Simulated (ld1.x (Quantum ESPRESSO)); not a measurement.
# Pb: generating and testing a TM potential, part 2 of 2

Aim: build the potential from the settings below, then test how well it stands in for the atom: other configurations, scattering, ghost states and the plane-wave cutoff that it needs.

ld1.x (Quantum ESPRESSO) 7.5; PBE, scalar-relativistic. Earlier steps stand in the parts before.

### Step 3. Transferability test

Input file Pb.test.in:

```
 &input
   title='Pb', zed=82., rel=1, dft='PBE', iswitch=2,
   config='[Xe] 4f14 5d10 6s2 6p2 6d-2'
 /
 &test
   file_pseudo='Pb.UPF', nconf=8,
   configts(1)='6s2 6p2',
   configts(2)='6s2 6p1',
   configts(3)='6s2 6p0',
   configts(4)='6s1 6p0',
   configts(5)='6s2 6p1.5',
   configts(6)='6s0 6p4',
   configts(7)='6s1 6p3',
   configts(8)='6s1 6p2'
 /
```

On the command line:

```console
ld1.x < Pb.test.in > Pb.test.out
```

Pb.test.out, the pseudopotential blocks:

```text
     ---------------------- Testing the pseudopotential ----------------------

     Pb
     scalar relativistic calculation

     atomic number is 82.00   valence charge is  4.00
     dft =PBE   lsd =0 sic =0 latt =0  beta=0.20 tr2=1.0E-14
     mesh =1281 r(mesh) =  98.81810 xmin = -7.00 dx = 0.01250

     n l     nl             e AE (Ry)        e PS (Ry)    De AE-PS (Ry)
     1 0     6S   1( 2.00)       -0.88491       -0.88490       -0.00001
     2 1     6P   1( 2.00)       -0.25706       -0.25706        0.00000

     eps = 1.4E-17  iter =  4

     Etot =  -41763.824751 Ry,  -20881.912375 Ha, -568225.783202 eV
     Etotps =   -13.198917 Ry,      -6.599458 Ha,    -179.580412 eV

     Ekin =       2.606983 Ry,       1.303491 Ha,      35.469811 eV
     Encl =     -13.731237 Ry,      -6.865618 Ha,    -186.822994 eV
     Ehrt =       5.122657 Ry,       2.561328 Ha,      69.697296 eV
     Ecxc =      -8.664793 Ry,      -4.332396 Ha,    -117.890511 eV
     (Ecc =      -6.081687 Ry,      -3.040844 Ha,     -82.745572 eV)
     Epseu=       1.467473 Ry,       0.733736 Ha,      19.965986 eV

     ---------------------- End of pseudopotential test ----------------------

     ---------------------- Testing the pseudopotential ----------------------

     Pb
     scalar relativistic calculation

     atomic number is 82.00   valence charge is  4.00
     dft =PBE   lsd =0 sic =0 latt =0  beta=0.20 tr2=1.0E-14
     mesh =1281 r(mesh) =  98.81810 xmin = -7.00 dx = 0.01250

     n l     nl             e AE (Ry)        e PS (Ry)    De AE-PS (Ry)
     1 0     6S   1( 2.00)       -1.41319       -1.41747        0.00428
     2 1     6P   1( 1.00)       -0.72442       -0.72712        0.00270

     eps = 7.7E-15  iter =  7

     Etot =  -41763.341467 Ry,  -20881.670733 Ha, -568219.207784 eV
     Etotps =   -12.714447 Ry,      -6.357223 Ha,    -172.988861 eV
     dEtot_ae =       0.483284 Ry
     dEtot_ps =       0.484470 Ry,   Delta E=      -0.001186 Ry

     Ekin =       2.329265 Ry,       1.164632 Ha,      31.691258 eV
     Encl =     -11.420476 Ry,      -5.710238 Ha,    -155.383485 eV
     Ehrt =       3.258132 Ry,       1.629066 Ha,      44.329147 eV
     Ecxc =      -8.256368 Ry,      -4.128184 Ha,    -112.333605 eV
     (Ecc =      -6.081687 Ry,      -3.040844 Ha,     -82.745572 eV)
     Epseu=       1.375000 Ry,       0.687500 Ha,      18.707824 eV

     ---------------------- End of pseudopotential test ----------------------

     ---------------------- Testing the pseudopotential ----------------------

     Pb
     scalar relativistic calculation

     atomic number is 82.00   valence charge is  4.00
     dft =PBE   lsd =0 sic =0 latt =0  beta=0.20 tr2=1.0E-14
     mesh =1281 r(mesh) =  98.81810 xmin = -7.00 dx = 0.01250

     n l     nl             e AE (Ry)        e PS (Ry)    De AE-PS (Ry)
     1 0     6S   1( 2.00)       -2.01698       -2.03325        0.01626  !
     2 1     6P   1( 0.00)       -1.26226       -1.27401        0.01175  !

     eps = 1.5E-15  iter =  7

     Etot =  -41762.353306 Ry,  -20881.176653 Ha, -568205.763176 eV
     Etotps =   -11.719264 Ry,      -5.859632 Ha,    -159.448713 eV
     dEtot_ae =       1.471445 Ry
     dEtot_ps =       1.479653 Ry,   Delta E=      -0.008208 Ry

     Ekin =       1.853494 Ry,       0.926747 Ha,      25.218077 eV
     Encl =      -8.623679 Ry,      -4.311839 Ha,    -117.331129 eV
     Ehrt =       1.666681 Ry,       0.833341 Ha,      22.676354 eV
     Ecxc =      -7.756453 Ry,      -3.878227 Ha,    -105.531926 eV
     (Ecc =      -6.081687 Ry,      -3.040844 Ha,     -82.745572 eV)
     Epseu=       1.140692 Ry,       0.570346 Ha,      15.519912 eV

     ---------------------- End of pseudopotential test ----------------------

     ---------------------- Testing the pseudopotential ----------------------

     Pb
     scalar relativistic calculation

     atomic number is 82.00   valence charge is  4.00
     dft =PBE   lsd =0 sic =0 latt =0  beta=0.20 tr2=1.0E-14
     mesh =1281 r(mesh) =  98.81810 xmin = -7.00 dx = 0.01250

     n l     nl             e AE (Ry)        e PS (Ry)    De AE-PS (Ry)
     1 0     6S   1( 1.00)       -2.75538       -2.80713        0.05175  !
     2 1     6P   1( 0.00)       -1.91770       -1.95322        0.03551  !

     eps = 3.4E-18  iter =  9

     Etot =  -41759.971226 Ry,  -20879.985613 Ha, -568173.353323 eV
     Etotps =    -9.304004 Ry,      -4.652002 Ha,    -126.587423 eV
     dEtot_ae =       3.853525 Ry
     dEtot_ps =       3.894913 Ry,   Delta E=      -0.041388 Ry

     Ekin =       1.080554 Ry,       0.540277 Ha,      14.701683 eV
     Encl =      -4.580683 Ry,      -2.290341 Ha,     -62.323366 eV
     Ehrt =       0.441320 Ry,       0.220660 Ha,       6.004459 eV
     Ecxc =      -6.956366 Ry,      -3.478183 Ha,     -94.646182 eV
     (Ecc =      -6.081687 Ry,      -3.040844 Ha,     -82.745572 eV)
     Epseu=       0.711172 Ry,       0.355586 Ha,       9.675983 eV

     ---------------------- End of pseudopotential test ----------------------

     ---------------------- Testing the pseudopotential ----------------------

     Pb
     scalar relativistic calculation

     atomic number is 82.00   valence charge is  4.00
     dft =PBE   lsd =0 sic =0 latt =0  beta=0.20 tr2=1.0E-14
     mesh =1281 r(mesh) =  98.81810 xmin = -7.00 dx = 0.01250

     n l     nl             e AE (Ry)        e PS (Ry)    De AE-PS (Ry)
     1 0     6S   1( 2.00)       -1.13725       -1.13862        0.00137
     2 1     6P   1( 1.50)       -0.47991       -0.48069        0.00077

     eps = 4.2E-15  iter =  7

     Etot =  -41763.641607 Ry,  -20881.820804 Ha, -568223.291409 eV
     Etotps =   -13.015545 Ry,      -6.507773 Ha,    -177.085512 eV
     dEtot_ae =       0.183143 Ry
     dEtot_ps =       0.183372 Ry,   Delta E=      -0.000228 Ry

     Ekin =       2.493783 Ry,       1.246891 Ha,      33.929644 eV
     Encl =     -12.645086 Ry,      -6.322543 Ha,    -172.045156 eV
     Ehrt =       4.174471 Ry,       2.087236 Ha,      56.796577 eV
     Ecxc =      -8.474583 Ry,      -4.237292 Ha,    -115.302578 eV
     (Ecc =      -6.081687 Ry,      -3.040844 Ha,     -82.745572 eV)
     Epseu=       1.435870 Ry,       0.717935 Ha,      19.536000 eV

     ---------------------- End of pseudopotential test ----------------------

     ---------------------- Testing the pseudopotential ----------------------

     Pb
     scalar relativistic calculation

     atomic number is 82.00   valence charge is  4.00
     dft =PBE   lsd =0 sic =0 latt =0  beta=0.20 tr2=1.0E-14
     mesh =1281 r(mesh) =  98.81810 xmin = -7.00 dx = 0.01250

     n l     nl             e AE (Ry)        e PS (Ry)    De AE-PS (Ry)
     1 0     6S   1( 0.00)       -1.03930       -1.05619        0.01690  !
     2 1     6P   1( 4.00)       -0.35807       -0.36026        0.00219

     eps = 8.8E-15  iter =  7

     Etot =  -41762.513921 Ry,  -20881.256960 Ha, -568207.948447 eV
     Etotps =   -11.874562 Ry,      -5.937281 Ha,    -161.561651 eV
     dEtot_ae =       1.310830 Ry
     dEtot_ps =       1.324355 Ry,   Delta E=      -0.013524 Ry

     Ekin =       2.429153 Ry,       1.214576 Ha,      33.050307 eV
     Encl =     -12.109276 Ry,      -6.054638 Ha,    -164.755094 eV
     Ehrt =       4.669476 Ry,       2.334738 Ha,      63.531461 eV
     Ecxc =      -8.280360 Ry,      -4.140180 Ha,    -112.660034 eV
     (Ecc =      -6.081687 Ry,      -3.040844 Ha,     -82.745572 eV)
     Epseu=       1.416444 Ry,       0.708222 Ha,      19.271709 eV

     ---------------------- End of pseudopotential test ----------------------

     ---------------------- Testing the pseudopotential ----------------------

     Pb
     scalar relativistic calculation

     atomic number is 82.00   valence charge is  4.00
     dft =PBE   lsd =0 sic =0 latt =0  beta=0.20 tr2=1.0E-14
     mesh =1281 r(mesh) =  98.81810 xmin = -7.00 dx = 0.01250

     n l     nl             e AE (Ry)        e PS (Ry)    De AE-PS (Ry)
     1 0     6S   1( 1.00)       -0.96606       -0.97324        0.00719  !
     2 1     6P   1( 3.00)       -0.31000       -0.31092        0.00092

     eps = 3.9E-15  iter = 10

     Etot =  -41763.182638 Ry,  -20881.591319 Ha, -568217.046807 eV
     Etotps =   -12.553649 Ry,      -6.276825 Ha,    -170.801102 eV
     dEtot_ae =       0.642113 Ry
     dEtot_ps =       0.645267 Ry,   Delta E=      -0.003154 Ry

     Ekin =       2.530763 Ry,       1.265382 Ha,      34.432786 eV
     Encl =     -12.926733 Ry,      -6.463366 Ha,    -175.877156 eV
     Ehrt =       4.864113 Ry,       2.432056 Ha,      66.179623 eV
     Ecxc =      -8.465023 Ry,      -4.232512 Ha,    -115.172510 eV
     (Ecc =      -6.081687 Ry,      -3.040844 Ha,     -82.745572 eV)
     Epseu=       1.443231 Ry,       0.721615 Ha,      19.636155 eV

     ---------------------- End of pseudopotential test ----------------------

     ---------------------- Testing the pseudopotential ----------------------

     Pb
     scalar relativistic calculation

     atomic number is 82.00   valence charge is  4.00
     dft =PBE   lsd =0 sic =0 latt =0  beta=0.20 tr2=1.0E-14
     mesh =1281 r(mesh) =  98.81810 xmin = -7.00 dx = 0.01250

     n l     nl             e AE (Ry)        e PS (Ry)    De AE-PS (Ry)
     1 0     6S   1( 1.00)       -1.49779       -1.51099        0.01319  !
     2 1     6P   1( 2.00)       -0.78619       -0.79129        0.00511  !

     eps = 3.1E-15  iter =  7

     Etot =  -41762.641217 Ry,  -20881.320608 Ha, -568209.680404 eV
     Etotps =   -12.009368 Ry,      -6.004684 Ha,    -163.395770 eV
     dEtot_ae =       1.183534 Ry
     dEtot_ps =       1.189549 Ry,   Delta E=      -0.006015 Ry

     Ekin =       2.240778 Ry,       1.120389 Ha,      30.487337 eV
     Encl =     -10.590950 Ry,      -5.295475 Ha,    -144.097222 eV
     Ehrt =       3.025221 Ry,       1.512611 Ha,      41.160232 eV
     Ecxc =      -8.039516 Ry,      -4.019758 Ha,    -109.383187 eV
     (Ecc =      -6.081687 Ry,      -3.040844 Ha,     -82.745572 eV)
     Epseu=       1.355100 Ry,       0.677550 Ha,      18.437070 eV

     ---------------------- End of pseudopotential test ----------------------
```

The tests as a table, with energies relative to 6s2 6p2.

| valence configuration | charge | ΔE all-electron (eV) | error AE − PS (meV) |
| --- | --- | --- | --- |
| 6s2 6p1 | +1 | 6.575 | -16 |
| 6s2 6p0 | +2 | 20.020 | -112 |
| 6s1 6p0 | +3 | 52.430 | -563 |
| 6s2 6p1.5 | +0.5 | 2.492 | -3.1 |
| 6s0 6p4 | 0 | 17.835 | -184 |
| 6s1 6p3 | 0 | 8.736 | -43 |
| 6s1 6p2 | +1 | 16.103 | -82 |

### Step 4. Scattering by logarithmic derivatives

Taken from the files of the generation run. The phase is arctan(r·u′/u) with u = r·R, unwrapped, with energies in Ry. A pole is an energy at which the radial function vanishes at the test radius. The pseudo phase is shifted by a multiple of π to meet the all-electron one at the reference energy. Levels narrower than the energy grid can be missing from the poles. The last column is the largest difference on the grid between −1 and +1 Ry.

```tsv
channel	radius (bohr)	reference (Ry)	poles AE	poles PS	window around the reference with phases within 0.05 rad (Ry)	largest difference near zero (rad)
s	2.75	-0.88	0.15	0.02, 1.20	below 0.2	2.716
p	2.75	-0.26	1.73	1.47, 4.18	below 1.8	0.017
d	2.75	0.40	-1.45, 4.32	-2.48, 2.35	-1.0 to 0.9	0.034
```

Phases (rad) along the scan:

| E (Ry) | s AE | s PS | p AE | p PS |
| --- | --- | --- | --- | --- |
| -3.00 | 1.292 | 1.290 | 1.329 | 1.326 |
| -2.52 | 1.236 | 1.233 | 1.298 | 1.295 |
| -2.04 | 1.128 | 1.123 | 1.253 | 1.250 |
| -1.56 | 0.826 | 0.816 | 1.179 | 1.175 |
| -1.08 | -0.457 | -0.461 | 1.033 | 1.029 |
| -0.60 | -1.304 | -1.307 | 0.642 | 0.639 |
| -0.12 | -1.512 | -1.529 | -0.470 | -0.471 |
| 0.36 | -1.607 | -1.680 | -1.179 | -1.189 |
| 0.84 | -1.673 | -4.389 | -1.407 | -1.423 |
| 1.32 | -1.732 | -4.741 | -1.513 | -1.541 |
| 1.80 | -1.800 | -4.813 | -1.579 | -1.632 |
| 2.28 | -1.897 | -4.870 | -1.630 | -1.752 |
| 2.76 | -2.075 | -4.933 | -1.676 | -2.259 |
| 3.24 | -2.521 | -5.019 | -1.727 | -4.405 |
| 3.72 | -3.544 | -5.167 | -1.791 | -4.635 |
| 4.20 | -4.177 | -5.493 | -1.891 | -4.715 |
| 4.68 | -4.406 | -6.313 | -2.088 | -4.767 |

### Step 5. Plane-wave convergence, by spherical Bessel functions

A separate test, outside the generator: the pseudo-atom's Hamiltonian at the reference potential is diagonalised in spherical Bessel functions j_l(qr) that vanish at 20 bohr, with q² up to the cutoff.

All-electron valence levels (Ry): 6s -0.8849, 6p -0.2571. The lowest levels of each channel (Ry) by cutoff; the last column sums, over occupied levels, occupation times the distance from the level at 400 Ry. A positive value at high cutoff is not a bound level.

| cutoff (Ry) | s #1 | p #1 | d #1 | f #1 | Σ f·Δε (mRy) |
| --- | --- | --- | --- | --- | --- |
| 8 | -0.7167 | -0.2530 | -0.0404 | 0.1025 | 344.6 |
| 21 | -0.7855 | -0.2569 | -0.0863 | 0.1025 | 199.2 |
| 40 | -0.8801 | -0.2571 | -0.0943 | 0.1025 | 9.6 |
| 70 | -0.8810 | -0.2571 | -0.1466 | 0.1025 | 7.8 |
| 110 | -0.8838 | -0.2571 | -0.5552 | 0.1025 | 2.2 |
| 160 | -0.8846 | -0.2571 | -2.2342 | 0.1025 | 0.5 |
| 200 | -0.8848 | -0.2571 | -2.5460 | 0.1025 | 0.3 |
| 400 | -0.8849 | -0.2571 | -2.5752 | 0.1025 | 0.0 |

The sum stays within 10 mRy from 40 Ry and within 1 mRy from 160 Ry. The sum leaves out empty levels, which can need more. Ghost test: ghost state, bound below the all-electron valence or empty levels of the same l: d at -35.0 eV.

### Step 6. Results

The summary covers parts 1 to 2.

```
                                                quantity                  value
               cutoffs for 10 and 1 mRy, occupied levels       40 Ry and 160 Ry
                                            bound ghosts         d at -35.04 eV
                            largest test error (AE − PS)  -563 meV, for 6s1 6p0
largest phase difference near zero energy, channels read              2.716 rad
```

In words: It has a bound ghost (d), a state that the atom doesn't have, and that rules the file out. By total energies transferability is poor: the largest error is 563 meV on 52.4 eV, for 6s1 6p0. That test lies far up in energy; among those under 40 eV, nearer to bonding, the largest error is 184 meV. By its cutoff, 40 Ry for the looser tolerance, it is of middling hardness. The tighter tolerance needs 160 Ry, and converged work needs a cutoff nearer that. The slowest occupied level is 6s: taken alone it needs 140 Ry to come within 1 mRy, against 12 Ry for 6p. Of the channels read, s scatters worst near zero energy, by up to 2.72 rad. The pseudo curves have a pole with no partner nearby in the atom's: s at 1.20 Ry. At positive energy that is a spurious or a displaced resonance. These are tests on the free atom; a crystal test is still owed.

Timing: the calculation behind this took 1.3 s of wall time on one thread of Arm Neoverse V2. The machine was shared, so the time is rough.
